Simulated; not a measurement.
This script for an atomisation energy of C2H7FSi, SMILES CC[SiH2]F with the Python package of the program (0.2.0) holds a mistake.

`c2h7fsi.xyz`
```text
11

C    -0.67700    1.15220    0.26640
C    -0.18620   -0.17610    0.63720
Si    0.79490   -1.03490   -0.68510
F    -0.02640   -1.23840   -1.96560
H    -1.38470    1.12860   -0.63450
H    -1.30130    1.63610    1.08300
H     0.11100    1.89790    0.02000
H     0.47100   -0.04850    1.53230
H    -1.02110   -0.80180    0.95330
H     2.00670   -0.21190   -1.02560
H     1.27850   -2.36020   -0.16090
```

The script, `tae_c2h7fsi.py`:
```python
"""Energy to split C2H7FSi into its atoms."""

from collections import Counter
from dataclasses import dataclass

import dft as az


@dataclass(frozen=True)
class Settings:
    basis: str = "def2-TZVP"
    method: str = "mp2"
    cutoff: int = 500


opts = Settings()


def energy(molecule, charge=0, unpaired=0):
    calc = (
        molecule.calculation()
        .basis(gaussian=opts.basis)
        .correlation(opts.method)
        .basis(opts.cutoff)
    )
    if charge:
        calc = calc.charge(charge)
    if unpaired:
        calc = calc.spin("collinear", total=unpaired)
    report = calc.run().report
    if report["published_state_doubts"]:
        print("  doubts:", report["published_state_doubts"])
    return report["free_energy_ev"]

molecule = az.Crystal.molecule_from_extxyz("c2h7fsi.xyz")

# Hund ground states
unpaired = {"C": 2, "Si": 2, "F": 1, "H": 1}
counts = Counter(site.symbol for site in molecule.cartesian_sites)
atom_energy = {s: energy(az.Crystal.molecule().atom(s, (0, 0, 0)), 0, unpaired[s]) for s in counts}
whole = energy(molecule, 0, 0)
for s, e in atom_energy.items():
    print(f"{s:2s} x{counts[s]}  {e:14.5f} eV")
print(f"C2H7FSi: {whole:.5f} eV")
split = sum(counts[s] * e for s, e in atom_energy.items()) - whole
print(f"atomisation energy (no zero-point term): {96.485332 * split:.1f} kJ/mol, {split / sum(counts.values()):.3f} eV an atom")
```

```console
$ python tae_c2h7fsi.py
Traceback (most recent call last):
  File "tae_c2h7fsi.py", line 40, in <module>
    atom_energy = {s: energy(az.Crystal.molecule().atom(s, (0, 0, 0)), 0, unpaired[s]) for s in counts}
                      ~~~~~~^^^^^^^^^^^^^^^^^^^^^^^^^^^^^^^^^^^^^^^^^^^^^^^^^^^^^^^^^^
  File "tae_c2h7fsi.py", line 30, in energy
    report = calc.run().report
             ~~~~~~~~^^
  ...
dft.RefusalError: invalid value for `basis.gaussian`: such a run doesn't read basis.ecutwfc; remove what it names
$ echo $?
1
```
(Library frames cut from the traceback.)

What is wrong, and how is it mended?

The fault: a plane-wave cutoff beside a Gaussian basis. The change:

```diff
--- before
+++ after
@@ -12,3 +12,2 @@
     method: str = "mp2"
-    cutoff: int = 500
 
@@ -23,3 +22,2 @@
         .correlation(opts.method)
-        .basis(opts.cutoff)
     )
```

With that change:

```console
$ python tae_c2h7fsi.py
C  x2     -1027.46354 eV
Si x1     -7861.52477 eV
F  x1     -2710.51497 eV
H  x7       -13.60052 eV
C2H7FSi: -12763.22717 eV
atomisation energy (no zero-point term): 3961.4 kJ/mol, 3.732 eV an atom
```

Total energies depend on the basis set; only differences at equal settings carry meaning. The geometry is a force-field or estimated start, not a minimum of this method, and the basis set is short of its limit. All parts are taken at fixed geometry, without zero-point energy. Run time: 9.3 s on 1 thread of Arm Neoverse N1 (shared host), peak memory 0.37 GiB.
